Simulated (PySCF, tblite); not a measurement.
**C₇H₁₇BO: geometry, infrared bands and NMR shifts**

What infrared bands and NMR shifts should C₇H₁₇BO (`[BH3-][O+]1CC[C@@H](C(C)C)C1`) show?

The runs use tblite 0.8.0 and PySCF 2.14.0, with density-fitted response routines of our own; the level of theory stands in each step. All values are computed, except where a source is named. Atoms count from 0, in the outputs and in this text.

## Step 1: The starting structure

26 atoms, charge 0, multiplicity 1; geometry from: force field or distance geometry start.

Bonds of the start (Å): B0–O1 1.43, O1–C2 1.38, C2–C3 1.51, C3–C4 1.52, C4–C5 1.49, C5–C6 1.51, C5–C7 1.52, C4–C8 1.50, C8–O1 1.38, B0–H9 1.20, B0–H10 1.19, B0–H11 1.22, C2–H12 1.11, C2–H13 1.12, C3–H14 1.09, C3–H15 1.11, C4–H16 1.10, C5–H17 1.11, C6–H18 1.10, C6–H19 1.13, C6–H20 1.12, C7–H21 1.12, C7–H22 1.12, C7–H23 1.10, C8–H24 1.11, C8–H25 1.12.

## Step 2: Relaxing the molecule with GFN2-xTB

What the job is given:

```
{"job": {"kind": "relax", "xc": "GFN2-xTB", "basis": "xTB"}, "charge": 0, "multiplicity": 1}
B     -3.041400     0.844400    -0.262500
O     -1.967000     0.265200     0.489100
C     -1.806200    -1.053700     0.104300
C     -0.450500    -1.163200    -0.558800
C      0.285700    -0.207900     0.364300
C      1.627900     0.214500    -0.124500
C      2.365000     1.176200     0.775400
C      2.494300    -1.029600    -0.190000
C     -0.738600     0.894300     0.380700
H     -3.649100    -0.066500    -0.747900
H     -2.699500     1.559800    -1.148200
H     -3.835700     1.438800     0.439400
H     -2.631700    -1.401000    -0.553600
H     -1.749600    -1.667900     1.042400
H     -0.544200    -0.788900    -1.577900
H     -0.052100    -2.197400    -0.478900
H      0.354200    -0.674500     1.352800
H      1.605800     0.630600    -1.151600
H      2.314200     0.941400     1.850100
H      3.454900     1.156500     0.485300
H      2.030400     2.226500     0.562500
H      1.928700    -1.797500    -0.782600
H      2.664100    -1.473100     0.822400
H      3.443100    -0.858800    -0.714200
H     -0.635400     1.581200     1.240800
H     -0.788700     1.473300    -0.575600
```

On the command line:

```console
> OMP_NUM_THREADS=1 python probes_run.py task.json out
```

One launch serves the whole session: the jobs run in the order shown.

The log of the run:

```text
step      E/eV     max force
  0    -787.15803    3.967
  1    -787.64726    2.005
  2    -787.84280    0.867
  3    -787.95038    0.816
  4    -788.04337    0.657
  5    -788.08834    0.530
  6    -788.12183    0.452
  7    -788.15175    0.397
  8    -788.17507    0.322
  9    -788.19207    0.245
 10    -788.20487    0.237
 11    -788.21448    0.201
 12    -788.22269    0.177
 13    -788.23054    0.199
 14    -788.23792    0.194
 15    -788.24478    0.169
 16    -788.25070    0.193
 17    -788.25567    0.194
 18    -788.26052    0.166
 19    -788.26636    0.188
 20    -788.27321    0.199
 21    -788.27983    0.147
 22    -788.28528    0.155
 23    -788.29022    0.164
 24    -788.29515    0.146
 25    -788.29965    0.130
 26    -788.30386    0.132
 27    -788.30852    0.166
 28    -788.31414    0.166
 29    -788.31995    0.166
 30    -788.32453    0.144
 31    -788.32792    0.113
 32    -788.33172    0.146
 33    -788.33683    0.181
 34    -788.34224    0.178
 35    -788.34656    0.117
 36    -788.34989    0.111
 37    -788.35293    0.125
 38    -788.35582    0.116
 39    -788.35822    0.078
 40    -788.35997    0.081
 41    -788.36155    0.100
 42    -788.36345    0.118
 43    -788.36604    0.123
 44    -788.36908    0.125
 45    -788.37122    0.117
 46    -788.37431    0.119
 47    -788.37721    0.117
 48    -788.37991    0.106
 49    -788.38210    0.099
 50    -788.38425    0.114
 51    -788.38655    0.098
 52    -788.38887    0.123
 53    -788.39089    0.139
 54    -788.39296    0.134
 55    -788.39533    0.104
 56    -788.39893    0.100
 57    -788.40077    0.101
 58    -788.40359    0.125
 59    -788.40560    0.121
 60    -788.40767    0.091
 61    -788.40913    0.074
 62    -788.41021    0.080
 63    -788.41117    0.084
 64    -788.41209    0.058
 65    -788.41295    0.055
 66    -788.41351    0.055
 67    -788.41410    0.046
 68    -788.41459    0.043
 69    -788.41510    0.044
 70    -788.41559    0.042
 71    -788.41608    0.048
 72    -788.41651    0.043
 73    -788.41691    0.039
 74    -788.41731    0.044
 75    -788.41765    0.037
 76    -788.41790    0.037
 77    -788.41809    0.030
 78    -788.41827    0.029
 79    -788.41845    0.034
 80    -788.41863    0.031
 81    -788.41880    0.026
 82    -788.41899    0.028
 83    -788.41924    0.036
 84    -788.41956    0.034
 85    -788.41991    0.040
 86    -788.42027    0.043
 87    -788.42064    0.035
 88    -788.42096    0.031
 89    -788.42117    0.035
 90    -788.42132    0.034
 91    -788.42149    0.030
 92    -788.42173    0.032
 93    -788.42199    0.036
 94    -788.42218    0.027
 95    -788.42229    0.018
 96    -788.42237    0.018
 97    -788.42245    0.019
 98    -788.42253    0.016
 99    -788.42258    0.015
100    -788.42263    0.014
101    -788.42269    0.016
102    -788.42275    0.018
103    -788.42280    0.015
104    -788.42284    0.012
105    -788.42288    0.012
106    -788.42292    0.013
107    -788.42296    0.012
108    -788.42300    0.010
109    -788.42305    0.013
110    -788.42309    0.012
111    -788.42313    0.015
112    -788.42317    0.013
113    -788.42321    0.014
114    -788.42326    0.018
115    -788.42332    0.016
116    -788.42338    0.018
117    -788.42344    0.017
118    -788.42350    0.017
119    -788.42359    0.022
120    -788.42372    0.027
121    -788.42388    0.031
122    -788.42403    0.022
123    -788.42414    0.021
124    -788.42425    0.021
125    -788.42441    0.030
126    -788.42464    0.039
127    -788.42489    0.033
128    -788.42508    0.026
129    -788.42520    0.021
130    -788.42530    0.018
131    -788.42540    0.020
132    -788.42549    0.016
133    -788.42557    0.017
134    -788.42564    0.018
135    -788.42573    0.020
136    -788.42582    0.020
137    -788.42590    0.021
138    -788.42599    0.020
139    -788.42608    0.021
140    -788.42621    0.025
141    -788.42638    0.030
142    -788.42661    0.038
143    -788.42693    0.049
144    -788.42735    0.057
145    -788.42777    0.052
146    -788.42821    0.047
147    -788.42864    0.039
148    -788.42910    0.044
149    -788.42958    0.057
150    -788.43014    0.062
151    -788.43056    0.051
152    -788.43101    0.041
153    -788.43133    0.047
154    -788.43148    0.064
155    -788.43187    0.047
156    -788.43222    0.036
157    -788.43285    0.036
158    -788.43342    0.043
159    -788.43395    0.051
160    -788.43445    0.061
161    -788.43506    0.060
162    -788.43549    0.060
163    -788.43583    0.048
164    -788.43614    0.037
165    -788.43639    0.029
166    -788.43657    0.028
167    -788.43674    0.027
168    -788.43687    0.029
169    -788.43700    0.025
170    -788.43716    0.026
171    -788.43734    0.031
172    -788.43757    0.034
173    -788.43787    0.036
174    -788.43823    0.038
175    -788.43861    0.050
176    -788.43903    0.053
177    -788.43966    0.061
178    -788.44068    0.067
179    -788.44135    0.068
180    -788.44222    0.064
181    -788.44286    0.061
182    -788.44319    0.072
183    -788.44386    0.056
184    -788.44424    0.050
185    -788.44458    0.048
186    -788.44473    0.028
187    -788.44487    0.021
188    -788.44495    0.017
189    -788.44501    0.020
190    -788.44507    0.016
191    -788.44514    0.026
192    -788.44522    0.022
193    -788.44531    0.018
194    -788.44540    0.020
195    -788.44550    0.020
196    -788.44560    0.019
197    -788.44572    0.023
198    -788.44585    0.024
199    -788.44598    0.024
200    -788.44611    0.026
201    -788.44624    0.026
202    -788.44634    0.027
203    -788.44647    0.020
204    -788.44657    0.021
205    -788.44664    0.015
206    -788.44669    0.015
207    -788.44675    0.012
208    -788.44680    0.013
209    -788.44684    0.011
210    -788.44687    0.012
211    -788.44688    0.010
212    -788.44690    0.010
```

The steps of the relaxation: (not every step is listed)

| step | energy from step 0 (eV) | largest force (eV/Å) |
| --- | --- | --- |
| 0 | 0.0000 | 3.9673 |
| 1 | -0.4892 | 2.0046 |
| 2 | -0.6848 | 0.8667 |
| 3 | -0.7923 | 0.8158 |
| 4 | -0.8853 | 0.6566 |
| 5 | -0.9303 | 0.5297 |
| 6 | -0.9638 | 0.4520 |
| 7 | -0.9937 | 0.3969 |
| 8 | -1.0170 | 0.3220 |
| 27 | -1.1505 | 0.1663 |
| 46 | -1.2163 | 0.1187 |
| 65 | -1.2549 | 0.0554 |
| 84 | -1.2615 | 0.0340 |
| 103 | -1.2648 | 0.0152 |
| 122 | -1.2660 | 0.0222 |
| 141 | -1.2683 | 0.0301 |
| 160 | -1.2764 | 0.0606 |
| 179 | -1.2833 | 0.0681 |
| 198 | -1.2878 | 0.0239 |
| 207 | -1.2887 | 0.0124 |
| 208 | -1.2888 | 0.0135 |
| 209 | -1.2888 | 0.0113 |
| 210 | -1.2888 | 0.0122 |
| 211 | -1.2888 | 0.0103 |
| 212 | -1.2889 | 0.0098 |

Close pairs (by a distance rule), those that changed most:

```csv
bond,before (Å),after (Å),change (Å)
B0–O1,1.433,1.633,+0.200
C4–C5,1.490,1.533,+0.043
C6–H19,1.128,1.087,-0.041
O1–C2,1.383,1.420,+0.037
C6–H20,1.123,1.086,-0.036
C7–H21,1.123,1.087,-0.036
O1–C8,1.384,1.418,+0.034
C2–H13,1.123,1.090,-0.032
```

The end geometry stands in the next job.

## Step 3: Infrared spectrum with GFN2-xTB

What the job is given:

```
{"job": {"kind": "ir", "xc": "GFN2-xTB", "basis": "xTB"}, "charge": 0, "multiplicity": 1}
B     -3.275004     1.017466     0.096700
O     -1.970044     0.085543     0.406397
C     -1.817297    -1.006988    -0.488437
C     -0.365699    -1.475188    -0.323297
C      0.328387    -0.319991     0.429235
C      1.673661     0.098687    -0.174865
C      2.231580     1.326304     0.543594
C      2.680558    -1.047452    -0.089341
C     -0.735791     0.783128     0.384014
H     -4.189444     0.264959     0.172358
H     -3.114894     1.466033    -0.999757
H     -3.254175     1.837685     0.953894
H     -2.013116    -0.669265    -1.512997
H     -2.558397    -1.759562    -0.218120
H      0.091844    -1.642750    -1.297288
H     -0.308891    -2.402598     0.243740
H      0.492338    -0.610600     1.471237
H      1.517483     0.352227    -1.229665
H      2.351459     1.121286     1.605016
H      3.204925     1.587725     0.135400
H      1.573622     2.183174     0.429387
H      2.325238    -1.929553    -0.615212
H      2.858687    -1.316396     0.949483
H      3.627890    -0.747854    -0.530763
H     -0.722522     1.454442     1.241505
H     -0.653441     1.372152    -0.539100
```

The log of the run:

```text
mode    cm-1     km/mol
  1      42.1      0.24
  2      77.8      4.61
  3     121.9      7.99
  4     171.9      2.97
  5     186.3      1.54
  6     202.3      0.53
  7     229.0      1.05
  8     266.0      7.52
  9     314.1      1.03
 10     325.7      2.14
 11     364.4      1.54
 12     408.2      9.41
 13     435.7      6.05
 14     472.8      3.91
 15     623.4      4.61
 16     708.4     36.11
 17     830.1      5.78
 18     870.0      7.44
 19     882.0     13.74
 20     903.1     43.80
 21     941.8      1.80
 22     950.1      1.61
 23     958.4     72.91
 24     977.8      3.82
 25     984.3      0.12
 26    1017.3      5.39
 27    1035.0      8.61
 28    1061.1     20.41
 29    1110.6      2.37
 30    1111.8     33.76
 31    1143.1    214.03
 32    1147.6      4.56
 33    1158.3      3.78
 34    1177.9      1.92
 35    1185.1     14.46
 36    1216.6      9.09
 37    1227.9     13.70
 38    1242.9     42.70
 39    1246.8     27.94
 40    1264.6      1.10
 41    1278.1      1.57
 42    1291.4      4.22
 43    1306.5      1.36
 44    1313.8      0.77
 45    1319.7      2.37
 46    1357.9      3.62
 47    1412.3      5.71
 48    1425.6      3.00
 49    1472.2      0.39
 50    1475.8      2.70
 51    1493.8      2.62
 52    1495.7      0.76
 53    1501.1      0.56
 54    1506.6      3.03
 55    1511.1      4.44
 56    2411.7    248.01
 57    2498.9    262.63
 58    2502.7    166.09
 59    2900.5     23.62
 60    2918.0     20.90
 61    2926.2     35.70
 62    2949.4     43.67
 63    3001.2     12.01
 64    3009.2     31.11
 65    3015.7     12.86
 66    3021.4     22.31
 67    3032.8      0.46
 68    3036.9     50.05
 69    3038.0     34.53
 70    3044.0     65.95
 71    3050.0     23.93
 72    3053.3     34.30
```

The strongest bands and the atoms that carry them (share of the mass-weighted mode):

```csv
cm⁻¹,km/mol,atoms
903,43.8,"H10 40 %, H11 16 %, B0 14 %, H9 14 %"
958,72.9,"C2 25 %, C8 22 %, O1 21 %"
1143,214.0,"H10 33 %, H11 26 %, H9 26 %, B0 11 %"
2412,248.0,H10 92 %
2499,262.6,"H9 47 %, H11 44 %"
2503,166.1,"H11 49 %, H9 46 %"
3037,50.0,"H19 36 %, H22 25 %, H18 21 %"
3044,66.0,"H19 36 %, H23 29 %, H21 12 %"
```

## Step 4: Shielding tensors: PBE0/pcSseg-1

Same as in step 3 but for these lines:

```diff
@@ -1,2 +1,2 @@
-{"job": {"kind": "ir", "xc": "GFN2-xTB", "basis": "xTB"}, "charge": 0, "multiplicity": 1}
+{"job": {"kind": "nmr", "xc": "PBE0", "basis": "pcSseg-1"}, "charge": 0, "multiplicity": 1}
 B     -3.275004     1.017466     0.096700
```

Level: GIAO PBE0/pcSseg-1 NMR shielding, non-relativistic, gas phase.

The log of the run:

```text
coarse grid: 20320 points
cycle   1  E = -376.3846560683  dE =  9.433e-01  |g| = 4.999e-01  |ddm| = 4.277e+00
cycle   2  E = -376.3875300419  dE = -2.874e-03  |g| = 5.225e-01  |ddm| = 9.203e-01
cycle   3  E = -376.4515696787  dE = -6.404e-02  |g| = 8.635e-02  |ddm| = 4.619e-01
cycle   4  E = -376.4527647175  dE = -1.195e-03  |g| = 3.415e-02  |ddm| = 7.132e-02
cycle   5  E = -376.4529736379  dE = -2.089e-04  |g| = 7.979e-03  |ddm| = 2.629e-02
cycle   6  E = -376.4529870532  dE = -1.342e-05  |g| = 2.346e-03  |ddm| = 9.420e-03
cycle   7  E = -376.4529884183  dE = -1.365e-06  |g| = 4.444e-04  |ddm| = 2.501e-03
final grid: 192200 points
cycle   8  E = -376.5200185529  dE = -9.262e-05  |g| = 1.461e-02  |ddm| = 4.853e-02
cycle   9  E = -376.5199894400  dE =  2.911e-05  |g| = 1.953e-02  |ddm| = 2.233e-02
cycle  10  E = -376.5200626047  dE = -7.316e-05  |g| = 2.188e-03  |ddm| = 1.290e-02
cycle  11  E = -376.5200636434  dE = -1.039e-06  |g| = 2.897e-04  |ddm| = 2.061e-03
cycle  12  E = -376.5200636593  dE = -1.588e-08  |g| = 1.018e-04  |ddm| = 3.438e-04
cycle  13  E = -376.5200636618  dE = -2.544e-09  |g| = 2.433e-05  |ddm| = 1.160e-04
cycle  14  E = -376.5200636620  dE = -1.356e-10  |g| = 6.320e-06  |ddm| = 2.485e-05
converged SCF energy = -376.5200636620

GIAO shielding tensors (ppm)
atom      isotropic    diamagn.    paramagn.     s11        s22        s33       span
  0 B      103.666     186.395     -82.729     75.003     80.595    155.401     80.398
  1 O      275.050     402.274    -127.224    188.230    301.318    335.602    147.372
  2 C      108.802     248.152    -139.349     59.005     95.781    171.620    112.615
  3 C      153.315     251.815     -98.500    122.799    161.661    175.485     52.686
  4 C      137.649     252.832    -115.184    110.245    139.174    163.528     53.283
  5 C      149.231     246.130     -96.899    136.870    149.696    161.127     24.256
  6 C      163.228     248.255     -85.027    149.037    153.901    186.747     37.711
  7 C      163.060     247.282     -84.222    148.794    153.181    187.205     38.411
  8 C      102.606     251.915    -149.309     57.339     90.729    159.750    102.410
  9 H       28.674      29.249      -0.575     25.223     25.888     34.909      9.686
 10 H       28.991      29.911      -0.920     25.094     26.541     35.339     10.245
 11 H       28.660      29.599      -0.939     25.231     25.817     34.931      9.700
 12 H       28.034      31.150      -3.116     22.904     28.461     32.738      9.834
 13 H       27.351      29.715      -2.364     22.333     26.726     32.995     10.661
 14 H       30.222      33.288      -3.066     25.247     30.381     35.039      9.792
 15 H       29.472      32.224      -2.752     24.282     28.214     35.919     11.637
 16 H       29.898      35.734      -5.836     27.571     28.648     33.475      5.905
 17 H       30.540      33.986      -3.446     27.840     29.412     34.368      6.528
 18 H       31.082      31.209      -0.127     27.891     28.824     36.531      8.640
 19 H       30.690      29.813       0.877     26.080     28.032     37.958     11.877
 20 H       30.768      31.445      -0.677     25.185     30.459     36.661     11.475
 21 H       30.487      30.602      -0.115     25.025     30.224     36.211     11.186
 22 H       31.065      30.562       0.503     27.760     28.747     36.688      8.928
 23 H       30.661      29.267       1.394     26.236     27.836     37.910     11.674
 24 H       27.363      33.266      -5.904     22.096     29.066     30.926      8.831
 25 H       28.512      34.179      -5.667     23.020     30.919     31.598      8.577
```

It took 57 s on 1 thread of Arm Neoverse V2, shared host; peak memory 1.1 GiB.

The references, computed at this level on geometries of the same kind, shield at (ppm): ¹H TMS 31.72, ¹³C TMS 186.9, ¹⁷O H2O 336.1, ¹¹B BF3·OEt2 100.1. Their shielding less the atom's gives the shift. The references are single molecules in the gas phase, so shifts against H2O, NH3 or PH3 are not on the usual liquid scales. Atoms listed in one row are averaged.

| atoms | environment | σ (ppm) | δ (ppm) | δ scaled to CDCl3 |
| --- | --- | --- | --- | --- |
| C8 | sp3 CH2 bonded to O | 102.6 | 84.3 | 80.4 |
| C2 | sp3 CH2 bonded to O | 108.8 | 78.1 | 74.3 |
| C4 | sp3 CH in a ring | 137.6 | 49.3 | 46.2 |
| C5 | sp3 CH | 149.2 | 37.7 | 34.9 |
| C3 | sp3 CH2 in a ring | 153.3 | 33.6 | 30.9 |
| C7 | methyl carbon | 163.1 | 23.9 | 21.4 |
| C6 | methyl carbon | 163.2 | 23.7 | 21.2 |
| H13 | hydrogen on an sp3 CH2 bonded to O | 27.35 | 4.37 | 4.22 |
| H24 | hydrogen on an sp3 CH2 bonded to O | 27.36 | 4.35 | 4.21 |
| H12 | hydrogen on an sp3 CH2 bonded to O | 28.03 | 3.68 | 3.58 |
| H25 | hydrogen on an sp3 CH2 bonded to O | 28.51 | 3.20 | 3.13 |
| H9, H10, H11 | hydrogen on a boron bonded to O | 28.77 | 2.94 | – |
| H15 | hydrogen on an sp3 CH2 in a ring | 29.47 | 2.24 | 2.22 |
| H16 | hydrogen on an sp3 CH in a ring | 29.90 | 1.82 | 1.82 |
| H14 | hydrogen on an sp3 CH2 in a ring | 30.22 | 1.49 | 1.51 |
| H17 | hydrogen on an sp3 CH | 30.54 | 1.18 | 1.21 |
| H21, H22, H23 | hydrogen on a methyl carbon | 30.74 | 0.98 | 1.03 |
| H18, H19, H20 | hydrogen on a methyl carbon | 30.85 | 0.87 | 0.93 |
| B0 | boron bonded to O, 3 H | 103.7 | -3.6 | – |
| O1 | donor oxygen of a Lewis adduct | 275.1 | 61.0 | – |

The scaled column applies a straight-line fit of computed shieldings to shifts measured in CDCl3 (root-mean-square error 0.16 ppm for H, 1.9 ppm for C).

Charges from the same density, by scheme (e):

```csv
atoms,Mulliken,IAO,Hirshfeld,ESP fit
B0,0.01,-0.31,-0.07,-0.06
O1,-0.53,-0.17,0.02,-0.05
C2,0.09,-0.06,0.03,-0.06
C3,-0.19,-0.28,-0.07,-0.14
C4,-0.33,-0.11,-0.02,0.19
C5,-0.36,-0.09,-0.02,0.32
C6,-0.20,-0.42,-0.12,-0.55
C7,-0.19,-0.42,-0.12,-0.50
C8,0.17,-0.06,0.03,-0.20
```

Mayer bond orders: B0–O1 0.45, O1–C2 0.82, C2–C3 1.05, C3–C4 1.00, C4–C5 0.96, C5–C6 1.03, C5–C7 1.04, C4–C8 1.00, C8–O1 0.81.

Ring of atoms O1, C2, C3, C4, C8: NICS(0) -7.9, NICS(1) -3.8, NICS(1)zz -3.7 ppm.

## Step 5: Summary of results

| quantity | value |
| --- | --- |
| strongest single infrared mode (GFN2-xTB) | 2499 cm⁻¹, 263 km/mol |
| zero-point energy (GFN2-xTB) | 144.6 kcal/mol |
| ¹³C shifts against TMS (PBE0/pcSseg-1) | 84.3, 78.1, 49.3, 37.7, 33.6, 23.9, 23.7 ppm |
| ¹H shifts against TMS (PBE0/pcSseg-1) | 4.37, 4.35, 3.68, 3.20, 2.94, 2.24, 1.82, 1.49, 1.18, 0.98, 0.87 ppm |
| ¹¹B shifts against BF3·OEt2 (PBE0/pcSseg-1) | -3.6 ppm |
| ¹⁷O shifts against H2O (PBE0/pcSseg-1) | 61.0 ppm |

What this shows: Over 212 steps the energy fell by 1.289 eV; of the bonded pairs, B0–O1 changed most, 1.433 to 1.633 Å. No mode is imaginary among the 72: a minimum at this level. GFN2-xTB is a fitted tight-binding method: band positions and strengths are rough. Its intensities can rank the bands wrongly. At PBE0/pcSseg-1: The largest span, 147 ppm, is at O1, where the paramagnetic term is -127 ppm.
